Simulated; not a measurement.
# interstitial F in Mg: molecular dynamics

The plan is to see whether the interstitial stays in its void or moves on. The start is relaxed first. Runs: 270 steps of 2 fs under a Langevin thermostat at 900 K; 300 steps of 3 fs under a Langevin thermostat at 1260 K. The host cell (hcp) has 12 atoms; the extra atom is the last.

Method: DFT PBE, plane waves, PAW, scalar-relativistic, no spin polarisation.

### 1 The structure to begin with

The cell holds 13 atoms (FMg12): a = 6.420 Å, b = 9.630 Å, c = 5.213 Å, α = 90.00°, β = 90.00°, γ = 120.00°.

Coordinates:

```
Mg F
1.0
     6.42000    0.00000    0.00000
    -4.81500    8.33982    0.00000
     0.00000    0.00000    5.21304
Mg F
12 1
Direct
  0.00000 0.00000 0.00000
  0.16667 0.22222 0.50000
  0.00000 0.33333 0.00000
  0.16667 0.55556 0.50000
  0.00000 0.66667 0.00000
  0.16667 0.88889 0.50000
  0.50000 0.00000 0.00000
  0.66667 0.22222 0.50000
  0.50000 0.33333 0.00000
  0.66667 0.55556 0.50000
  0.50000 0.66667 0.00000
  0.66667 0.88889 0.50000
  0.82104 0.10687 0.25158
```

### 2 Relaxing the start

Input file input.yaml:

```yaml
accuracy: low
crystal:
  lattice:
    - [6.42, 0.0, 0.0]
    - [-4.815, 8.339825, 0.0]
    - [0.0, 0.0, 5.21304]
  atoms:
    - { symbol: Mg, position: [0.0, 0.0, 0.0] }
    - { symbol: Mg, position: [0.1666667, 0.2222222, 0.5] }
    - { symbol: Mg, position: [0.0, 0.3333333, 0.0] }
    - { symbol: Mg, position: [0.1666667, 0.5555556, 0.5] }
    - { symbol: Mg, position: [0.0, 0.6666667, 0.0] }
    - { symbol: Mg, position: [0.1666667, 0.8888889, 0.5] }
    - { symbol: Mg, position: [0.5, 0.0, 0.0] }
    - { symbol: Mg, position: [0.6666667, 0.2222222, 0.5] }
    - { symbol: Mg, position: [0.5, 0.3333333, 0.0] }
    - { symbol: Mg, position: [0.6666667, 0.5555556, 0.5] }
    - { symbol: Mg, position: [0.5, 0.6666667, 0.0] }
    - { symbol: Mg, position: [0.6666667, 0.8888889, 0.5] }
    - { symbol: F, position: [0.8210427, 0.106874, 0.2515766] }
basis:
  ecutwfc: 420.0
kpoints:
  mp_grid: { grid: [2, 2, 2] }
hamiltonian:
  xc: pbe
scf:
  occupations: { method: fermi_dirac, width: 0.05 }
  lower_state_search: "off"
relax:
  f_tol: 0.08
  max_steps: 25
  adjacent_minimum: "off"
```

On the command line:

```sh
dft run input.yaml --threads 1 --pin off --max-ram 3072MiB --backend cpu --events-out ev --progress --plain --runs-dir out
```

Output (excerpt; [...] marks lines left out):

```text
Warning: RAYON_NUM_THREADS=1 ignored (pool sized by the plan → 1); use --threads N
[...]
Pseudopotentials: kind: paw
Pseudopotential: Mg, paw, valence charge 10, recommended cutoff 420 eV (normal), Mg.paw
Pseudopotential: F, paw, valence charge 7, recommended cutoff 420 eV (normal), F.paw
Functional definition: PBE
[...]
Crystal: 13 atoms, lattice volume = 279.115 Å³
Basis set: ecut = 420 eV, 5487 PW (Γ), exchange–correlation on 90×144×72 points (8 copies of the dense FFT grid, shifted against one another)
Bands: 77, of which v1, the nominal top of the filled ones, is band 64 counted from 1 (63 counted from 0)
Symmetry: 1 space group operations
Space group: P1 (ITA 1), of the structure as read, at distance tolerance 6.5e-5 Å
[...]
relax step   1: F+E_penalty+E_count = -23894.47794058 eV  Δ(F+E_penalty+E_count) = +0.000e0 eV  max|allowed force component| = 4.309e-1 eV/Å  Δτ_max = 0.0000 Å  (6 SCF iters, dr2 threshold 1.00e-4 eV, accepted)
[...]
relax step   2: F+E_penalty+E_count = -23894.62774620 eV  Δ(F+E_penalty+E_count) = -1.498e-1 eV  max|allowed force component| = 1.047e-1 eV/Å  Δτ_max = 0.0896 Å  (6 SCF iters, dr2 threshold 1.16e-5 eV, accepted)
[...]
relax step   3: F+E_penalty+E_count = -23894.63674913 eV  Δ(F+E_penalty+E_count) = -9.003e-3 eV  max|allowed force component| = 7.767e-2 eV/Å  Δτ_max = 0.0431 Å  (7 SCF iters, accepted)
[...]
SCF iter   4: F=—  HF=-23894.639204 eV  |F-HF|=—  |Δ(HF+E_count)|=   2.34e-5  Δρ=5.70e-5  dr2=1.02e-5  ethr=8.29e-8  ⟨swp⟩=2.0  Hψ=710  notcnv=0  defer=34
```

### 3 More of the same log: start relaxed

The log, continued:

```text
SCF iter   5: F=—  HF=-23894.639181 eV  |F-HF|=—  |Δ(HF+E_count)|=   2.29e-5  Δρ=4.72e-5  dr2=4.99e-6  ethr=8.05e-9  ⟨swp⟩=2.0  Hψ=706  notcnv=0  defer=34
SCF iter   6: F=—  HF=-23894.639180 eV  |F-HF|=—  |Δ(HF+E_count)|=   1.15e-6  Δρ=7.60e-6  dr2=2.59e-7  ethr=3.93e-9  ⟨swp⟩=2.0  Hψ=703  notcnv=0  defer=34
SCF iter   7: F=-23894.639180 eV  HF=-23894.639180 eV  |F-HF|=1.23e-8  |Δ(HF+E_count)|=   5.04e-8  Δρ=1.95e-6  dr2=2.03e-8  ethr=7.87e-11  ⟨swp⟩=4.0  Hψ=1799  notcnv=0
SCF 4 converged in 7 iterations: F = -23894.639180 eV  dr2 = 2.03e-8
relax step   4: F+E_penalty+E_count = -23894.63917977 eV  Δ(F+E_penalty+E_count) = -2.431e-3 eV  max|allowed force component| = 5.377e-2 eV/Å  Δτ_max = 0.0214 Å  (7 SCF iters, accepted)
SCF iter   1: F=—  HF=-23894.640229 eV  |F-HF|=—  |Δ(HF+E_count)|=         —  Δρ=5.67e-4  dr2=1.26e-3  ethr=2.17e-6  ⟨swp⟩=3.5  Hψ=1046  notcnv=0  defer=34
preconditioner: auto → Kerker (q_TF=auto, 2.393 Å⁻¹)  [metal: Δε(μ)=0.107 eV  Ē_g=6.041 eV  σ=0.050 eV  W_gap=0.48  n_scr=64 (ndim 8)  ℏωp=12.0 eV  f_vac=0.000  D(μ)=5.09/eV (n_scr^D=30)]
SCF iter   2: F=—  HF=-23894.639989 eV  |F-HF|=—  |Δ(HF+E_count)|=   2.39e-4  Δρ=2.93e-4  dr2=4.86e-4  ethr=9.95e-7  ⟨swp⟩=2.0  Hψ=736  notcnv=0  defer=34
SCF iter   3: F=—  HF=-23894.639862 eV  |F-HF|=—  |Δ(HF+E_count)|=   1.27e-4  Δρ=5.29e-5  dr2=1.65e-5  ethr=3.82e-7  ⟨swp⟩=2.0  Hψ=707  notcnv=0  defer=34
SCF iter   4: F=—  HF=-23894.639838 eV  |F-HF|=—  |Δ(HF+E_count)|=   2.43e-5  Δρ=1.53e-5  dr2=7.06e-7  ethr=1.30e-8  ⟨swp⟩=2.0  Hψ=706  notcnv=0  defer=34
SCF iter   5: F=—  HF=-23894.639838 eV  |F-HF|=—  |Δ(HF+E_count)|=   1.98e-8  Δρ=1.23e-5  dr2=2.85e-7  ethr=7.87e-11  ⟨swp⟩=5.0  Hψ=2091  notcnv=0
SCF iter   6: F=-23894.639838 eV  HF=-23894.639838 eV  |F-HF|=1.58e-8  |Δ(HF+E_count)|=   6.35e-8  Δρ=3.21e-6  dr2=2.61e-8  ethr=7.87e-11  ⟨swp⟩=3.0  Hψ=1894  notcnv=0
SCF 5 converged in 6 iterations: F = -23894.639838 eV  dr2 = 2.61e-8
relax step   5: F+E_penalty+E_count = -23894.63983784 eV  Δ(F+E_penalty+E_count) = -6.581e-4 eV  max|allowed force component| = 5.597e-2 eV/Å  Δτ_max = 0.0048 Å  (6 SCF iters, accepted)
SCF iter   1: F=—  HF=-23894.652158 eV  |F-HF|=—  |Δ(HF+E_count)|=         —  Δρ=2.95e-3  dr2=3.41e-2  ethr=7.52e-5  ⟨swp⟩=3.2  Hψ=1040  notcnv=0  defer=34
preconditioner: auto → Kerker (q_TF=auto, 2.393 Å⁻¹)  [metal: Δε(μ)=0.098 eV  Ē_g=6.044 eV  σ=0.050 eV  W_gap=0.45  n_scr=64 (ndim 8)  ℏωp=12.0 eV  f_vac=0.000  D(μ)=5.15/eV (n_scr^D=30)]
SCF iter   2: F=—  HF=-23894.645394 eV  |F-HF|=—  |Δ(HF+E_count)|=   6.76e-3  Δρ=1.51e-3  dr2=1.31e-2  ethr=2.69e-5  ⟨swp⟩=2.0  Hψ=736  notcnv=0  defer=34
SCF iter   3: F=—  HF=-23894.641824 eV  |F-HF|=—  |Δ(HF+E_count)|=   3.57e-3  Δρ=2.77e-4  dr2=4.46e-4  ethr=1.03e-5  ⟨swp⟩=2.0  Hψ=714  notcnv=0  defer=34
SCF iter   4: F=—  HF=-23894.641718 eV  |F-HF|=—  |Δ(HF+E_count)|=   1.06e-4  Δρ=9.45e-5  dr2=2.18e-5  ethr=3.51e-7  ⟨swp⟩=2.0  Hψ=704  notcnv=0  defer=34
SCF iter   5: F=—  HF=-23894.641701 eV  |F-HF|=—  |Δ(HF+E_count)|=   1.74e-5  Δρ=8.12e-5  dr2=1.18e-5  ethr=1.71e-8  ⟨swp⟩=2.0  Hψ=706  notcnv=0  defer=34
SCF iter   6: F=—  HF=-23894.641698 eV  |F-HF|=—  |Δ(HF+E_count)|=   2.65e-6  Δρ=1.49e-5  dr2=6.47e-7  ethr=9.26e-9  ⟨swp⟩=2.0  Hψ=698  notcnv=0  defer=34
SCF iter   7: F=-23894.641698 eV  HF=-23894.641698 eV  |F-HF|=2.91e-8  |Δ(HF+E_count)|=   6.54e-8  Δρ=3.69e-6  dr2=5.80e-8  ethr=7.87e-11  ⟨swp⟩=4.5  Hψ=1805  notcnv=0
SCF 6 converged in 7 iterations: F = -23894.641698 eV  dr2 = 5.80e-8
relax step   6: F+E_penalty+E_count = -23894.64169814 eV  Δ(F+E_penalty+E_count) = -1.860e-3 eV  max|allowed force component| = 6.767e-2 eV/Å  Δτ_max = 0.0254 Å  (7 SCF iters, accepted)
SCF converged after 7 iterations
Free energy (F): -23894.641698 eV
Harris-Foulkes:  -23894.641698 eV  (|F-HF|=2.91e-8)
Internal energy: -23894.596771 eV  (E = F + TS)
E sigma→0 (E₀):  -23894.619234 eV
Entropy (-TS):   -0.044927 eV (-3.456 meV/atom)
Fermi energy:    5.820385 eV
--- Per-component energies (eV) ---
  E_band       = -4320.284627
  E_kinetic    = 1106.988592
  E_local      = -20082.696328  (includes V_loc(G=0)·N_el)
  E_nonlocal   = 1221.937296
  E_hartree    = 7191.874108
  E_xc         = -421.777011
  E_vxc        = -543.476759  (∫ρ·V_xc dr)
  E_paw        = -3711.387011  (= ΣΔE_a)
  E_vpaw       = -406.789184  (= ΣTr[D̂ρ^β])
  E_aug_tail   = 0.002008  (compensation charges beyond the density's cutoff)
  E_ewald      = -9199.538424
  E_smearing   = -0.044927  (= −TS)
  E_closure    = -0.000000  (closes the sum)
  Σ components = -23894.641698   (vs F -23894.641698, Δ=0.00e0)
--- Forces (eV/Å), atoms counted from 1 ---
  atom   1  Mg     0.01363203    -0.00346988    -0.02281243
  atom   2  Mg     0.01334728     0.01323693     0.02588378
  atom   3  Mg     0.01091888     0.00832961    -0.01889507
  atom   4  Mg     0.00141012    -0.00029552    -0.00225581
  atom   5  Mg     0.00068524     0.00810420     0.00305026
  atom   6  Mg    -0.00673194    -0.00357450     0.00927007
  atom   7  Mg     0.01218272     0.00814636    -0.01252917
  atom   8  Mg     0.01662734     0.00704700     0.01948100
  atom   9  Mg    -0.00996856     0.00388544    -0.00492544
  atom  10  Mg     0.00205397    -0.00586777    -0.00209786
  atom  11  Mg     0.00146847    -0.00556928    -0.00316067
  atom  12  Mg     0.01206973     0.00844838     0.02150436
  atom  13  F     -0.06766383    -0.03834966    -0.01258136
  max |Σ_I F_I| component: 7.13e-5 eV/Å
--- Relaxed structure (6 steps of the walk, 6 accepted, 0 SCFs on fresh bases) ---
  F+E_penalty+E_count = -23894.64169814 eV   max|allowed force component| = 6.767e-2 eV/Å
  atoms:
    - { symbol: Mg, position: [0.010925364417400876, 0.000540812526853721, -0.015162519843326824] }
    - { symbol: Mg, position: [0.18403757201082674, 0.2256549461426425, 0.5069428269629834] }
    - { symbol: Mg, position: [0.007349449772407035, 0.3394498484081601, -0.013507123761801323] }
    - { symbol: Mg, position: [0.17087822644478728, 0.561060742746148, 0.493795825310852] }
    - { symbol: Mg, position: [-1.3404294219032664e-5, 0.6672162967835712, -0.004800865617579247] }
    - { symbol: Mg, position: [0.16205953165191278, 0.8848609743870138, 0.49230643303038324] }
    - { symbol: Mg, position: [0.485492062475752, -0.0029632310809442628, -0.007067994239126098] }
    - { symbol: Mg, position: [0.6583596902881036, 0.22269138522239243, 0.5168599096793506] }
    - { symbol: Mg, position: [0.501515940070332, 0.33746951659944346, 0.008946589522089035] }
    - { symbol: Mg, position: [0.6690776999342387, 0.5554658247974246, 0.5055627812154047] }
    - { symbol: Mg, position: [0.4982774872071361, 0.6607994834541219, 0.0038263546889923798] }
    - { symbol: Mg, position: [0.6621457468475621, 0.8841108731044383, 0.5131038078914943] }
    - { symbol: F, position: [0.8109375331737589, 0.10384992690873389, 0.2507705751602835] }
```

Wall time 20 s (1 thread of Intel Xeon 6975P-C (Granite Rapids), shared host); peak memory 0.55 GiB.

The steps of the relaxation:

```csv
step,energy from step 1 (eV/cell),largest force component (eV/Å)
1,0.0000,0.4309
2,-0.1498,0.1047
3,-0.1588,0.0777
4,-0.1612,0.0538
5,-0.1619,0.0560
6,-0.1638,0.0677
```

Step 1 is the start.

The largest move, 0.11 Å, is shared by several atoms, Mg2 among them.

### 4 Run 1

270 steps of 2 fs under a Langevin thermostat at 900 K, from the relaxed start.

Input file input.yaml:

```yaml
accuracy: low
crystal:
  lattice:
    - [6.42, 0.0, 0.0]
    - [-4.815, 8.339825, 0.0]
    - [0.0, 0.0, 5.21304]
  atoms:
    - { symbol: Mg, position: [0.01092536, 0.00054081, -0.01516252] }
    - { symbol: Mg, position: [0.18403757, 0.22565495, 0.50694283] }
    - { symbol: Mg, position: [0.00734945, 0.33944985, -0.01350712] }
    - { symbol: Mg, position: [0.17087823, 0.56106074, 0.49379583] }
    - { symbol: Mg, position: [-1.34e-05, 0.6672163, -0.00480087] }
    - { symbol: Mg, position: [0.16205953, 0.88486097, 0.49230643] }
    - { symbol: Mg, position: [0.48549206, -0.00296323, -0.00706799] }
    - { symbol: Mg, position: [0.65835969, 0.22269139, 0.51685991] }
    - { symbol: Mg, position: [0.50151594, 0.33746952, 0.00894659] }
    - { symbol: Mg, position: [0.6690777, 0.55546582, 0.50556278] }
    - { symbol: Mg, position: [0.49827749, 0.66079948, 0.00382635] }
    - { symbol: Mg, position: [0.66214575, 0.88411087, 0.51310381] }
    - { symbol: F, position: [0.81093753, 0.10384993, 0.25077058] }
basis:
  ecutwfc: 420.0
kpoints:
  mp_grid: { grid: [2, 2, 2] }
hamiltonian:
  xc: pbe
scf:
  occupations: { method: fermi_dirac, width: 0.05 }
  lower_state_search: "off"
md:
  timestep: 2
  n_steps: 270
  ensemble: nvt_langevin
  temperature: 900.0
  initial_velocities: maxwell_boltzmann
  seed: 328120
  friction: 0.005
```

On the command line:

```sh
dft run input.yaml --threads 1 --pin off --max-ram 3072MiB --backend cpu --events-out ev --progress --plain --runs-dir out
```

Output (excerpt; [...] marks lines left out):

```text
Warning: md: disabling space-group detection — thermal motion breaks the input geometry's symmetry, so no spatial operation reduces the k-mesh or symmetrises the density; time reversal is kept, so that k and −k are solved as one point where they differ and the mesh holds both, and exact [...]
Warning: RAYON_NUM_THREADS=1 ignored (pool sized by the plan → 1); use --threads N
[...]
[... 3 set-up lines as earlier in the session ...]
[...]
md step     8: t =    16.00 fs  T =   775.6 K  F+E_penalty+E_count = -23894.26823071 eV  E_kin = 1.303344 eV  (5 SCF iters)
[...]
md step    16: t =    32.00 fs  T =   407.9 K  F+E_penalty+E_count = -23893.75664656 eV  E_kin = 0.685484 eV  (6 SCF iters)
[...]
md step    24: t =    48.00 fs  T =   459.0 K  F+E_penalty+E_count = -23893.59341574 eV  E_kin = 0.771328 eV  (6 SCF iters)
[...]
md step    30: t =    60.00 fs  T =   473.0 K  F+E_penalty+E_count = -23893.41281461 eV  E_kin = 0.794865 eV  (8 SCF iters)
md step    31: t =    62.00 fs  T =   412.4 K  F+E_penalty+E_count = -23893.37599514 eV  E_kin = 0.693066 eV  (6 SCF iters)
```

### 5 The log goes on: dynamics from the start

The log, continued (excerpt; [...] marks lines left out):

```text
md step    32: t =    64.00 fs  T =   384.5 K  F+E_penalty+E_count = -23893.35688222 eV  E_kin = 0.646061 eV  (6 SCF iters)
[...]
md step    53: t =   106.00 fs  T =   699.5 K  F+E_penalty+E_count = -23893.76307758 eV  E_kin = 1.175354 eV  (5 SCF iters)
[...]
md step    74: t =   148.00 fs  T =   611.5 K  F+E_penalty+E_count = -23893.61427438 eV  E_kin = 1.027587 eV  (5 SCF iters)
[...]
  atom   3  Mg     0.63980091    -0.42861826    -0.50578098
  atom   4  Mg     0.94347553     0.28569199     0.92559224
  atom   5  Mg    -0.18291413     0.39492500    -0.28867832
  atom   6  Mg     0.10225619     0.06586695     0.60162424
  atom   7  Mg     0.09902696     0.32179228    -0.28941619
  atom   8  Mg     0.49487685    -0.90870752     0.20408241
[...]
--- MD trajectory: 270 steps, t = 0.0 → 540.0 fs ---
  final state: T = 664.1 K   F+E_penalty+E_count = -23893.69834896 eV   E_kin = 1.115953 eV
```

Run time: 14 min. Hardware: 1 thread of Intel Xeon 6975P-C (Granite Rapids), shared host; peak memory 0.69 GiB.

### 6 What the atoms did

One step in 11; energies are changes from step 0; msd is the mean square displacement from the start, the centre of mass held:

```csv
time (fs),T (K),potential energy change (meV/atom),msd F (Å²),msd Mg (Å²)
0.0,831,0.0,0.000,0.000
22.0,566,47.7,0.020,0.038
44.0,436,78.1,0.078,0.093
66.0,394,98.5,0.158,0.123
88.0,627,71.5,0.201,0.118
110.0,728,70.0,0.417,0.111
132.0,635,81.1,0.542,0.108
154.0,693,77.3,0.607,0.102
176.0,745,70.6,0.823,0.083
198.0,729,73.9,0.790,0.080
220.0,901,64.1,0.709,0.074
242.0,959,84.0,0.784,0.093
264.0,422,134.9,0.823,0.129
286.0,830,92.3,0.799,0.115
308.0,1005,79.6,0.862,0.093
330.0,879,80.7,0.796,0.096
352.0,820,73.6,0.641,0.106
374.0,520,91.1,0.483,0.124
396.0,620,67.1,0.369,0.110
418.0,674,62.7,0.269,0.090
440.0,708,55.8,0.283,0.073
462.0,689,66.9,0.426,0.069
484.0,597,106.4,0.506,0.075
506.0,833,74.5,0.542,0.059
528.0,816,59.7,0.556,0.059
540.0,664,72.6,0.577,0.068
```

time (fs), T (K) and a bar:
```
      0.0        831 ####################
     24.0        523 #####
     46.0        419 
     70.0        418 
     94.0        736 ###############
    118.0        683 #############
    140.0        608 #########
    164.0        714 ##############
    188.0        776 #################
    212.0        805 ###################
    234.0       1042 ##############################
    258.0        505 ####
    282.0        718 ##############
    306.0        962 ##########################
    328.0        901 #######################
    352.0        820 ###################
    376.0        519 #####
    400.0        690 #############
    422.0        594 ########
    446.0        708 ##############
    470.0        622 ##########
    494.0        678 ############
    516.0        968 ##########################
    540.0        664 ############
```

Pair distribution over the second half of the run:

```csv
r (Å),g Mg–F
0.68,0.00
0.84,0.00
1.00,0.00
1.16,0.00
1.32,0.00
1.48,0.00
1.64,0.00
1.80,0.14
1.96,2.73
2.12,4.06
2.28,1.36
2.44,1.19
```

First peaks of g(r) (not always the tallest), and, where a minimum follows, the mean number of second-named atoms round a first-named one up to the next minimum:

```csv
pair,peak (Å),height,minimum (Å),neighbours
Mg–F,2.12,4.1,-,-
```

Maxima of the velocity power spectrum (cm⁻¹, relative height; resolution about 120 cm⁻¹): 190 (100).

(Part 1 of 2 ends here.)
